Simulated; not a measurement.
# CaZrGe: one candidate of a structure search

Aim: relax a trial structure of CaZrGe and see where it ends.

Computed with an electronic-structure code (DFT PBE, scalar-relativistic, plane waves, PAW, unless a step's input says otherwise).

**1. Starting point**

The structure is tetragonal, space group P4/mmm (No. 123). Conventional cell: a = 4.125 Å, b = 4.125 Å, c = 4.142 Å, α = 90.00°, β = 90.00°, γ = 90.00°. Around Ca (site symmetry 4/mmm) lie 4 Zr at 2.92 Å. Around Zr (site symmetry 4/mmm) lie 2 Ge at 2.07 Å. Around Ge (site symmetry 4/mmm) lie 2 Zr at 2.07 Å.

As a file:

```cif
data_structure
_symmetry_space_group_name_H-M 'P 1'
_symmetry_Int_Tables_number 1
_cell_length_a 4.1253
_cell_length_b 4.1253
_cell_length_c 4.1421
_cell_angle_alpha 90.000
_cell_angle_beta 90.000
_cell_angle_gamma 90.000
_cell_volume 70.49
loop_
_atom_site_label
_atom_site_type_symbol
_atom_site_fract_x
_atom_site_fract_y
_atom_site_fract_z
_atom_site_occupancy
Ca1 Ca 0.50000 0.50000 0.00000 1
Zr1 Zr 0.00000 0.00000 0.00000 1
Ge1 Ge 0.00000 0.00000 0.50000 1
```

Recipe of the guess: random cell by space group and Wyckoff sites (P4/mmm, No. 123). The dimensions are guesses.

**2. Probe: one point on a coarse mesh**

The input, input.yaml:

```yaml
crystal:
  lattice:
    - [4.12532598, 0.0, 0.0]
    - [0.0, 4.12532598, 0.0]
    - [0.0, 0.0, 4.14208155]
  atoms:
    - { symbol: Ca, position: [0.5, 0.5, 0.0] }
    - { symbol: Zr, position: [0.0, 0.0, 0.0] }
    - { symbol: Ge, position: [0.0, 0.0, 0.5] }
basis:
  ecutwfc: 420
kpoints:
  mp_grid: { grid: [4, 4, 4] }
hamiltonian:
  xc: pbe
scf:
  occupations: { method: gaussian, width: 0.1 }
  lower_state_search: "off"
output:
  forces: true
  stress: true
  eigenvalues: true
```

The run is started by

```console
$ dft run input.yaml --threads 1 --pin off --max-ram 2048MiB --backend cpu --events-out ev --progress --plain --runs-dir out
```

What it wrote (excerpt; [...] marks lines left out):

```text
Warning: RAYON_NUM_THREADS=1 ignored (pool sized by the plan → 1); use --threads N
[...]
Pseudopotentials: kind: paw
Pseudopotential: Ca, paw, valence charge 10, recommended cutoff 420 eV (normal), Ca.paw
Pseudopotential: Zr, paw, valence charge 12, recommended cutoff 420 eV (normal), Zr.paw
Pseudopotential: Ge, paw, valence charge 14, recommended cutoff 420 eV (normal), Ge.paw
Functional definition: PBE
[...]
Crystal: 3 atoms, lattice volume = 70.491 Å³
Basis set: ecut = 420 eV, 1357 PW (Γ), exchange–correlation on 60×60×60 points (8 copies of the dense FFT grid, shifted against one another)
Bands: 22, of which v1, the nominal top of the filled ones, is band 18 counted from 1 (17 counted from 0)
Symmetry: 16 space group operations
Space group: P4/mmm (ITA 123), of the structure as read, at distance tolerance 4.1e-5 Å
k-points: 18 of 64
[...]
SCF iter   1: F=—  HF=-10288.605699 eV  |F-HF|=—  |Δ(HF+E_count)|=         —  Δρ=1.05e-2  dr2=6.99e-2  ethr=1.77e-3  ⟨swp⟩=6.4  Hψ=1810  notcnv=0
[...]
SCF iter   8: F=-10288.605702 eV  HF=-10288.605702 eV  |F-HF|=5.06e-8  |Δ(HF+E_count)|=   1.50e-7  Δρ=8.76e-6  dr2=6.93e-8  ethr=2.78e-10  ⟨swp⟩=3.6  Hψ=1678  notcnv=0
[...]
SCF converged after 8 iterations
Free energy (F): -10288.605702 eV
[...]
E sigma→0 (E₀):  -10288.596586 eV
Entropy (-TS):   -0.018233 eV (-6.078 meV/atom)
Fermi energy:    10.345797 eV
[...]
--- Forces (eV/Å), atoms counted from 1 ---
  atom   1  Ca     0.00000000     0.00000000     0.00000000
  atom   2  Zr    -0.00000000    -0.00000000     0.00000000
  atom   3  Ge     0.00000000     0.00000000     0.00000000
[...]
--- Stress (GPa, compression-positive) ---
        7.527662       0.000000       0.000000
        0.000000       7.527662       0.000000
        0.000000       0.000000      97.564885
  P = ⅓ Tr σ = 37.5401 GPa (375.401 kbar)
--- Band table (eV; the first three rows and the last of 18) ---
  k-point 0: bands = ["-37.8693", "-30.5010", "-16.9022", "-15.9908", "-15.9908", "-14.6491", "-14.4598", "-14.4598", "-14.1483", "-14.1451", "-11.5502", "-11.5237", "-11.5237", "0.7764", "7.7461", "8.5272", "10.1426", "10.8987", "10.8987", "10.9685", "10.9685", "12.3066"]
[...]
```

It took 2.2 s on 1 thread of Arm Neoverse V1, shared host; peak memory 0.34 GiB.

The probe gives pressure 37.5 GPa, largest force 0.00 eV/Å, gap on this mesh none (metal). A guess like this is first relaxed loosely on the coarse mesh.

**3. Rough relaxation on the coarse mesh**

Edit input.yaml of step 2 so:

```diff
@@ -22 +22,6 @@
   eigenvalues: true
+relax:
+  adjacent_minimum: "off"
+  f_tol: 0.04
+  max_steps: 70
+  cell: { stress_tol: 0.4 }
```

The run is started by

```console
$ dft run input.yaml --threads 1 --pin off --max-ram 2048MiB --backend cpu --events-out ev --progress --plain --runs-dir out
```

What it wrote:

```text
Warning: RAYON_NUM_THREADS=1 ignored (pool sized by the plan → 1); use --threads N
Engine: dft, aarch64-unknown-linux-gnu
[... 5 set-up lines as earlier in the session ...]
  parameter kappa = 0.804
  parameter beta = 0.06672455060314922
  exchange = pbe_x(kappa = kappa, mu = beta*pi^2/3)
  correlation = pbe_c(beta = beta)
Crystal: 3 atoms, lattice volume = 70.491 Å³
Basis set: ecut = 420 eV, 1357 PW (Γ), exchange–correlation on 60×60×60 points (8 copies of the dense FFT grid, shifted against one another)
Bands: 22, of which v1, the nominal top of the filled ones, is band 18 counted from 1 (17 counted from 0)
[... 2 set-up lines as earlier in the session ...]
k-points: 18 of 64
Non-local potential: Ca, projectors of the file, l = 0: 3, l = 1: 2, l = 2: 2
Non-local potential: Zr, projectors of the file, l = 0: 3, l = 1: 2, l = 2: 2, l = 3: 2
Non-local potential: Ge, projectors of the file, l = 0: 2, l = 1: 2, l = 2: 3, l = 3: 1
PAW form: soft (Blöchl's): semilocal exchange-correlation on the pseudo side does not see the compensation charge
PAW one-centre angular grid: Ca, 110 points (default); XC on 64 Gauss nodes
PAW one-centre angular grid: Zr, 590 points (default); XC on 64 Gauss nodes
PAW one-centre angular grid: Ge, 590 points (default); XC on 64 Gauss nodes
Initial density: superposition of atomic densities (neutral atoms: chi_scale 0, normalization atom), corrected by the library's trained network
Initial wavefunctions: pseudopotential atomic-orbital guess
Functional: x = pbe(κ = 0.804, μ = 0.2195149727645171), c = pbe(β = 0.06672455060314922)
SCF iter   1: F=—  HF=-10288.605699 eV  |F-HF|=—  |Δ(HF+E_count)|=         —  Δρ=1.05e-2  dr2=6.99e-2  ethr=1.77e-3  ⟨swp⟩=6.4  Hψ=1810  notcnv=0
preconditioner: auto → LDOS  [metal: Δε(μ)=0.063 eV  Ē_g=4.545 eV  σ=0.100 eV  W_gap=0.34  n_scr=18 (ndim 8)  ℏωp=14.0 eV  f_vac=0.030  D(μ)=4.04/eV (n_scr^D=32)  β→1.0]
SCF iter   2: F=—  HF=-10288.607477 eV  |F-HF|=—  |Δ(HF+E_count)|=   1.78e-3  Δρ=3.89e-3  dr2=1.30e-2  ethr=1.94e-4  ⟨swp⟩=2.0  Hψ=928  notcnv=0  defer=2
SCF iter   3: F=—  HF=-10288.606183 eV  |F-HF|=—  |Δ(HF+E_count)|=   1.29e-3  Δρ=1.49e-3  dr2=1.71e-3  ethr=3.61e-5  ⟨swp⟩=2.0  Hψ=689  notcnv=0  defer=2
SCF iter   4: F=—  HF=-10288.605844 eV  |F-HF|=—  |Δ(HF+E_count)|=   3.38e-4  Δρ=7.26e-4  dr2=4.46e-4  ethr=4.76e-6  ⟨swp⟩=2.0  Hψ=661  notcnv=0  defer=2
SCF iter   5: F=—  HF=-10288.605688 eV  |F-HF|=—  |Δ(HF+E_count)|=   1.57e-4  Δρ=2.81e-4  dr2=9.51e-5  ethr=1.24e-6  ⟨swp⟩=2.0  Hψ=658  notcnv=0  defer=2
SCF iter   6: F=—  HF=-10288.605702 eV  |F-HF|=—  |Δ(HF+E_count)|=   1.48e-5  Δρ=1.10e-4  dr2=1.01e-5  ethr=2.64e-7  ⟨swp⟩=2.1  Hψ=517  notcnv=0  defer=2
SCF iter   7: F=—  HF=-10288.605703 eV  |F-HF|=—  |Δ(HF+E_count)|=   2.25e-7  Δρ=3.44e-5  dr2=1.05e-6  ethr=2.80e-8  ⟨swp⟩=2.6  Hψ=666  notcnv=0  defer=2
SCF iter   8: F=-10288.605702 eV  HF=-10288.605702 eV  |F-HF|=5.06e-8  |Δ(HF+E_count)|=   1.50e-7  Δρ=8.76e-6  dr2=6.93e-8  ethr=2.78e-10  ⟨swp⟩=3.7  Hψ=1675  notcnv=0
SCF 1 converged in 8 iterations: F = -10288.605702 eV  dr2 = 6.93e-8
relax step   1: F+E_penalty+E_count = -10288.60570241 eV  Δ(F+E_penalty+E_count) = +0.000e0 eV  max|allowed force component| = 8.415e-30 eV/Å  Δτ_max = 0.0000 Å  P = +37.540 GPa  Ω = 70.491 Å³  (8 SCF iters, dr2 threshold 1.00e-7 eV, accepted)
Crystal: 3 atoms, lattice volume = 74.569 Å³
Basis set: ecut = 420 eV, 1423 PW (Γ), exchange–correlation on 60×60×60 points (8 copies of the dense FFT grid, shifted against one another)
Initial density: handed on by an earlier stage of this run
Initial wavefunctions: those handed on with the density
iter 1 solved again at ethr=4.73e-4 eV; its pass at ethr=3.10e-3 eV (dr2=1.70e-1 eV) is discarded
SCF iter   1: F=—  HF=-10290.437948 eV  |F-HF|=—  |Δ(HF+E_count)|=         —  Δρ=9.39e-3  dr2=1.70e-1  ethr=4.73e-4  ⟨swp⟩=1.0  Hψ=2329  notcnv=0
preconditioner: auto → LDOS  [metal: Δε(μ)=0.010 eV  Ē_g=4.375 eV  σ=0.100 eV  W_gap=0.06  n_scr=18 (ndim 8)  ℏωp=13.6 eV  f_vac=0.022  D(μ)=5.71/eV (n_scr^D=80)  β→1.0]
SCF iter   2: F=—  HF=-10290.406060 eV  |F-HF|=—  |Δ(HF+E_count)|=   3.19e-2  Δρ=4.35e-3  dr2=1.58e-2  ethr=4.71e-4  ⟨swp⟩=2.0  Hψ=537  notcnv=0
SCF iter   3: F=—  HF=-10290.406843 eV  |F-HF|=—  |Δ(HF+E_count)|=   7.83e-4  Δρ=2.32e-3  dr2=8.07e-3  ethr=4.39e-5  ⟨swp⟩=2.0  Hψ=694  notcnv=0
SCF iter   4: F=—  HF=-10290.405730 eV  |F-HF|=—  |Δ(HF+E_count)|=   1.11e-3  Δρ=1.00e-3  dr2=9.32e-4  ethr=2.24e-5  ⟨swp⟩=2.0  Hψ=615  notcnv=0
SCF iter   5: F=—  HF=-10290.405406 eV  |F-HF|=—  |Δ(HF+E_count)|=   3.23e-4  Δρ=4.60e-4  dr2=2.62e-4  ethr=2.59e-6  ⟨swp⟩=2.0  Hψ=649  notcnv=0
SCF iter   6: F=—  HF=-10290.405428 eV  |F-HF|=—  |Δ(HF+E_count)|=   2.16e-5  Δρ=2.01e-4  dr2=4.80e-5  ethr=7.27e-7  ⟨swp⟩=2.0  Hψ=625  notcnv=0
SCF iter   7: F=—  HF=-10290.405425 eV  |F-HF|=—  |Δ(HF+E_count)|=   2.52e-6  Δρ=6.80e-5  dr2=5.54e-6  ethr=1.33e-7  ⟨swp⟩=2.0  Hψ=628  notcnv=0
SCF iter   8: F=-10290.405425 eV  HF=-10290.405426 eV  |F-HF|=1.71e-7  |Δ(HF+E_count)|=   9.08e-8  Δρ=1.41e-5  dr2=2.61e-7  ethr=8.33e-10  ⟨swp⟩=3.3  Hψ=1814  notcnv=0
the search or the solves at the SCF's close seem to have found levels that the self-consistency loop had missed (the run counts 1). By its estimate they hold under 1e-12 electrons; where the run keeps them, the occupations were computed again with them
SCF 2 converged in 8 iterations: F = -10290.405425 eV  dr2 = 2.61e-7
relax step   2: F+E_penalty+E_count = -10290.40542540 eV  Δ(F+E_penalty+E_count) = -1.800e0 eV  max|allowed force component| = 1.346e-28 eV/Å  Δτ_max = 0.0000 Å  P = +27.680 GPa  Ω = 74.569 Å³  energy of the carried Pulay correction = -8.950e-4 eV  (8 SCF iters, dr2 threshold 3.00e-7 eV, accepted)
Crystal: 3 atoms, lattice volume = 79.413 Å³
Basis set: ecut = 420 eV, 1559 PW (Γ), exchange–correlation on 60×60×60 points (8 copies of the dense FFT grid, shifted against one another)
iter 1 solved again at ethr=2.10e-4 eV; its pass at ethr=3.10e-3 eV (dr2=7.56e-2 eV) is discarded
SCF iter   1: F=—  HF=-10291.711741 eV  |F-HF|=—  |Δ(HF+E_count)|=         —  Δρ=6.03e-3  dr2=7.59e-2  ethr=2.10e-4  ⟨swp⟩=1.0  Hψ=2319  notcnv=0
preconditioner: auto → LDOS  [metal: Δε(μ)=0.041 eV  Ē_g=4.154 eV  σ=0.100 eV  W_gap=0.23  n_scr=18 (ndim 8)  ℏωp=13.2 eV  f_vac=0.029  D(μ)=4.24/eV (n_scr^D=32)  β→1.0]
SCF iter   2: F=—  HF=-10291.697761 eV  |F-HF|=—  |Δ(HF+E_count)|=   1.40e-2  Δρ=3.23e-3  dr2=1.04e-2  ethr=2.10e-4  ⟨swp⟩=2.1  Hψ=558  notcnv=0
SCF iter   3: F=—  HF=-10291.696442 eV  |F-HF|=—  |Δ(HF+E_count)|=   1.32e-3  Δρ=1.33e-3  dr2=2.81e-3  ethr=2.90e-5  ⟨swp⟩=2.0  Hψ=656  notcnv=0
SCF iter   4: F=—  HF=-10291.695928 eV  |F-HF|=—  |Δ(HF+E_count)|=   5.14e-4  Δρ=7.12e-4  dr2=7.44e-4  ethr=7.82e-6  ⟨swp⟩=2.0  Hψ=649  notcnv=0
SCF iter   5: F=—  HF=-10291.695732 eV  |F-HF|=—  |Δ(HF+E_count)|=   1.96e-4  Δρ=2.91e-4  dr2=1.14e-4  ethr=2.07e-6  ⟨swp⟩=2.0  Hψ=645  notcnv=0
SCF iter   6: F=—  HF=-10291.695754 eV  |F-HF|=—  |Δ(HF+E_count)|=   2.16e-5  Δρ=1.07e-4  dr2=1.76e-5  ethr=3.17e-7  ⟨swp⟩=2.0  Hψ=461  notcnv=0
SCF iter   7: F=—  HF=-10291.695753 eV  |F-HF|=—  |Δ(HF+E_count)|=   7.64e-7  Δρ=2.85e-5  dr2=7.88e-7  ethr=4.89e-8  ⟨swp⟩=2.0  Hψ=485  notcnv=0
SCF iter   8: F=-10291.695754 eV  HF=-10291.695754 eV  |F-HF|=6.33e-10  |Δ(HF+E_count)|=   2.84e-7  Δρ=4.80e-6  dr2=2.18e-8  ethr=8.33e-10  ⟨swp⟩=5.4  Hψ=1722  notcnv=0
SCF 3 converged in 8 iterations: F = -10291.695754 eV  dr2 = 2.18e-8
relax step   3: F+E_penalty+E_count = -10291.69575358 eV  Δ(F+E_penalty+E_count) = -1.290e0 eV  max|allowed force component| = 2.153e-30 eV/Å  Δτ_max = 0.0000 Å  P = +18.705 GPa  Ω = 79.413 Å³  energy of the carried Pulay correction = -1.869e-3 eV  (8 SCF iters, dr2 threshold 3.00e-7 eV, accepted)
[... from here on, the SCF cycles and remarks between the steps are left out ...]
relax step   4: F+E_penalty+E_count = -10292.50932963 eV  Δ(F+E_penalty+E_count) = -8.136e-1 eV  max|allowed force component| = 6.771e-30 eV/Å  Δτ_max = 0.0000 Å  P = +10.737 GPa  Ω = 85.584 Å³  energy of the carried Pulay correction = -2.969e-3 eV  (8 SCF iters, dr2 threshold 3.00e-7 eV, accepted)
relax step   5: F+E_penalty+E_count = -10292.97161567 eV  Δ(F+E_penalty+E_count) = -4.623e-1 eV  max|allowed force component| = 8.628e-30 eV/Å  Δτ_max = 0.0000 Å  P = +3.861 GPa  Ω = 95.478 Å³  energy of the carried Pulay correction = -4.409e-3 eV  (8 SCF iters, dr2 threshold 3.00e-7 eV, accepted)
relax step   6: F+E_penalty+E_count = -10293.06003063 eV  Δ(F+E_penalty+E_count) = -8.841e-2 eV  max|allowed force component| = 5.114e-29 eV/Å  Δτ_max = 0.0000 Å  P = -0.350 GPa  Ω = 103.940 Å³  energy of the carried Pulay correction = -5.512e-3 eV  (8 SCF iters, dr2 threshold 3.00e-7 eV, accepted)
relax step   7: F+E_penalty+E_count = -10293.06184090 eV  Δ(F+E_penalty+E_count) = -1.810e-3 eV  max|allowed force component| = 1.284e-29 eV/Å  Δτ_max = 0.0000 Å  P = -0.012 GPa  Ω = 103.543 Å³  energy of the carried Pulay correction = -5.435e-3 eV  (7 SCF iters, dr2 threshold 3.00e-7 eV, accepted)
relax step   8: F+E_penalty+E_count = -10293.14449883 eV  Δ(F+E_penalty+E_count) = -8.266e-2 eV  max|allowed force component| = 1.300e-29 eV/Å  Δτ_max = 0.0000 Å  P = +1.186 GPa  Ω = 103.543 Å³  stress off target by 2.17e0 GPa  SCF on the basis re-selected at this cell (its energy is not comparable with the rows above)  (9 SCF iters)
relax step   9: F+E_penalty+E_count = -10293.15772891 eV  Δ(F+E_penalty+E_count) = -1.323e-2 eV  max|allowed force component| = 5.134e-29 eV/Å  Δτ_max = 0.0000 Å  P = +0.242 GPa  Ω = 106.454 Å³  energy of the carried Pulay correction = -2.349e-4 eV  (7 SCF iters, dr2 threshold 3.00e-7 eV, accepted)
relax step  10: F+E_penalty+E_count = -10293.15849643 eV  Δ(F+E_penalty+E_count) = -7.675e-4 eV  max|allowed force component| = 1.643e-31 eV/Å  Δτ_max = 0.0000 Å  P = +0.021 GPa  Ω = 107.071 Å³  energy of the carried Pulay correction = -2.937e-4 eV  (6 SCF iters, dr2 threshold 3.00e-7 eV, accepted)
iter 1 solved again at ethr=1.27e-7 eV; its pass at ethr=3.10e-3 eV (dr2=4.56e-5 eV) is discarded
SCF iter   1: F=—  HF=-10293.150844 eV  |F-HF|=—  |Δ(HF+E_count)|=         —  Δρ=5.39e-4  dr2=2.90e-5  ethr=1.27e-7  ⟨swp⟩=3.0  Hψ=3271  notcnv=0
preconditioner: auto → LDOS  [metal: Δε(μ)=0.020 eV  Ē_g=3.531 eV  σ=0.100 eV  W_gap=0.11  n_scr=18 (ndim 8)  ℏωp=11.3 eV  f_vac=0.038  D(μ)=6.84/eV (n_scr^D=80)  β→1.0]
SCF iter   2: F=—  HF=-10293.158747 eV  |F-HF|=—  |Δ(HF+E_count)|=   7.90e-3  Δρ=5.27e-5  dr2=1.29e-5  ethr=8.05e-8  ⟨swp⟩=2.7  Hψ=554  notcnv=0
SCF iter   3: F=—  HF=-10293.158730 eV  |F-HF|=—  |Δ(HF+E_count)|=   1.62e-5  Δρ=3.73e-5  dr2=3.02e-6  ethr=3.59e-8  ⟨swp⟩=2.0  Hψ=452  notcnv=0
SCF iter   4: F=—  HF=-10293.158751 eV  |F-HF|=—  |Δ(HF+E_count)|=   2.02e-5  Δρ=1.19e-5  dr2=2.16e-7  ethr=8.39e-9  ⟨swp⟩=2.0  Hψ=510  notcnv=0
SCF iter   5: F=—  HF=-10293.158751 eV  |F-HF|=—  |Δ(HF+E_count)|=   9.11e-8  Δρ=6.51e-6  dr2=6.44e-8  ethr=6.01e-10  ⟨swp⟩=2.0  Hψ=621  notcnv=0
SCF iter   6: F=—  HF=-10293.158751 eV  |F-HF|=—  |Δ(HF+E_count)|=   2.07e-7  Δρ=3.08e-6  dr2=2.83e-8  ethr=1.79e-10  ⟨swp⟩=2.0  Hψ=609  notcnv=0
SCF iter   7: F=—  HF=-10293.158751 eV  |F-HF|=—  |Δ(HF+E_count)|=   3.24e-8  Δρ=1.30e-6  dr2=5.09e-9  ethr=7.86e-11  ⟨swp⟩=2.0  Hψ=463  notcnv=0
SCF iter   8: F=-10293.158751 eV  HF=-10293.158751 eV  |F-HF|=1.42e-10  |Δ(HF+E_count)|=   1.64e-9  Δρ=4.34e-7  dr2=3.46e-10  ethr=5.33e-12  ⟨swp⟩=4.1  Hψ=1221  notcnv=0
SCF 11 converged in 8 iterations: F = -10293.158751 eV  dr2 = 3.46e-10
relax step  11: F+E_penalty+E_count = -10293.15875098 eV  Δ(F+E_penalty+E_count) = -2.545e-4 eV  max|allowed force component| = 4.421e-30 eV/Å  Δτ_max = 0.0000 Å  P = +0.018 GPa  Ω = 107.071 Å³  stress off target by 1.18e-1 GPa  SCF on the basis re-selected at this cell (its energy is not comparable with the rows above)  (8 SCF iters)
basis re-selected at this cell: Δ(F+E_penalty+E_count) = -2.545e-4 eV, ΔP = -0.003 GPa vs the last step (what re-selecting the basis moved, of the pressure what is left beyond the Pulay correction that the steps carried, after the strain that the cell walked since its last selection, with what the two solves' SCF thresholds leave and, on support functions, any second-order correction that the steps lacked; it is no measure of the basis error at this ecutwfc). This SCF's stress stands 1.18e-1 GPa from its target on what of the cell is left free (relax.cell.stress_tol is 4.00e-1 GPa) and its largest allowed force component is 4.42e-30 eV/Å (relax.f_tol is 4.00e-2 eV/Å): within both
SCF converged after 8 iterations
Free energy (F): -10293.158751 eV
Harris-Foulkes:  -10293.158751 eV  (|F-HF|=1.42e-10)
Internal energy: -10293.124552 eV  (E = F + TS)
E sigma→0 (E₀):  -10293.141652 eV
Entropy (-TS):   -0.034199 eV (-11.400 meV/atom)
Fermi energy:    5.677315 eV
--- Per-component energies (eV) ---
  E_band       = -534.769560
  E_kinetic    = 717.821203
  E_local      = -4675.217244  (includes V_loc(G=0)·N_el)
  E_nonlocal   = 561.638807
  E_hartree    = 1867.981878
  E_xc         = -370.823952
  E_vxc        = -421.698692  (∫ρ·V_xc dr)
  E_paw        = -5829.783499  (= ΣΔE_a)
  E_vpaw       = -453.277471  (= ΣTr[D̂ρ^β])
  E_aug_tail   = 0.000338  (compensation charges beyond the density's cutoff)
  E_ewald      = -2564.742083
  E_smearing   = -0.034199  (= −TS)
  E_closure    = -0.000000  (closes the sum)
  Σ components = -10293.158751   (vs F -10293.158751, Δ=0.00e0)
--- Forces (eV/Å), atoms counted from 1 ---
  atom   1  Ca    -0.00000000     0.00000000     0.00000000
  atom   2  Zr     0.00000000     0.00000000     0.00000000
  atom   3  Ge     0.00000000     0.00000000     0.00000000
  max |Σ_I F_I| component: 6.56e-30 eV/Å
--- Stress (GPa, compression-positive) ---
       -0.032259       0.000000       0.000000
        0.000000      -0.032259       0.000000
        0.000000       0.000000       0.118274
  P = ⅓ Tr σ = 0.0179 GPa (0.179 kbar)
--- Band table (eV; the first three rows and the last of 18) ---
  k-point 0: bands = ["-43.1968", "-35.8157", "-21.3535", "-21.3535", "-21.1445", "-18.1587", "-18.1573", "-18.1224", "-18.1057", "-18.1057", "-16.8262", "-16.8086", "-16.8086", "-2.3289", "3.4430", "4.7640", "5.6555", "5.7345", "6.6062", "6.6062", "6.6121", "6.6121"]
  k-point 1: bands = ["-43.1965", "-35.8156", "-21.3547", "-21.3547", "-21.1788", "-18.1587", "-18.1573", "-18.1032", "-18.1032", "-18.0815", "-16.8274", "-16.8085", "-16.8085", "-1.9659", "3.1080", "4.5946", "4.8139", "5.4360", "5.4360", "5.7467", "8.1298", "8.3787"]
  k-point 2: bands = ["-43.1962", "-35.8156", "-21.3558", "-21.3558", "-21.2121", "-18.1587", "-18.1573", "-18.1008", "-18.1008", "-18.0415", "-16.8287", "-16.8084", "-16.8084", "-1.4773", "2.2801", "4.3115", "4.8662", "5.0276", "5.0276", "5.7591", "8.3621", "9.3786"]
  k-point 17: bands = ["-43.1954", "-35.8150", "-21.3702", "-21.3702", "-21.2098", "-18.1592", "-18.1559", "-18.1010", "-18.1010", "-18.0408", "-16.8270", "-16.8155", "-16.8155", "-1.0017", "3.3610", "3.8604", "3.8604", "5.2661", "5.9830", "7.0763", "7.0763", "7.6748"]
--- Relaxed structure (9 steps of the walk, 9 accepted, 2 SCFs on fresh bases) ---
  F+E_penalty+E_count = -10293.15875098 eV   max|allowed force component| = 4.421e-30 eV/Å   (the final SCF, on the basis selected at the relaxed cell)
  cell:  # Å, volume = 107.0711 Å³
    - [4.5587946965476895, -4.567907580295177e-34, 0.0]
    - [-4.567907580295177e-34, 4.5587946965476895, 0.0]
    - [0.0, 0.0, 5.151956192397419]
  atoms:
    - { symbol: Ca, position: [0.5, 0.5, 0.0] }
    - { symbol: Zr, position: [1.1648584692358081e-34, -1.0451812292458282e-35, 0.0] }
    - { symbol: Ge, position: [5.5621422014390854e-36, -8.639556944038579e-36, 0.49999999999999994] }
```

Run time: 29 s. Hardware: 1 thread of Arm Neoverse V1, shared host; peak memory 0.4 GiB.

Relaxation path:

```
step  E - E(step 1) (eV/cell)  largest force component (eV/Å)  pressure (GPa)  volume (Å³)
   1                   0.0000                          0.0000           37.54        70.49
   2                  -1.7997                          0.0000           27.68        74.57
   3                  -3.0901                          0.0000           18.70        79.41
   4                  -3.9036                          0.0000           10.74        85.58
   5                  -4.3659                          0.0000            3.86        95.48
   6                  -4.4543                          0.0000           -0.35       103.94
   7                  -4.4561                          0.0000           -0.01       103.54
   8                  -4.5388                          0.0000            1.19       103.54
   9                  -4.5520                          0.0000            0.24       106.45
  10                  -4.5528                          0.0000            0.02       107.07
  11                  -4.5530                          0.0000            0.02       107.07
```

Step 1 is the start. Steps 8, 11 each repeat the geometry before them on a plane-wave basis chosen anew, so the energy can jump there without any move.

|  | before | after | change |
| --- | --- | --- | --- |
| a (Å) | 4.125 | 4.559 | +10.5 % |
| b (Å) | 4.125 | 4.559 | +10.5 % |
| c (Å) | 4.142 | 5.152 | +24.4 % |
| volume (Å³/atom) | 23.50 | 35.69 | +51.9 % |
| shortest distance (Å) | 2.071 | 2.576 | +24.4 % |
| space group (0.01 Å) | P4/mmm | P4/mmm | same |

Forces and stress were held to the start's 16 operations: a distortion of lower symmetry was not tested.

(Part 1 of 2 ends here.)
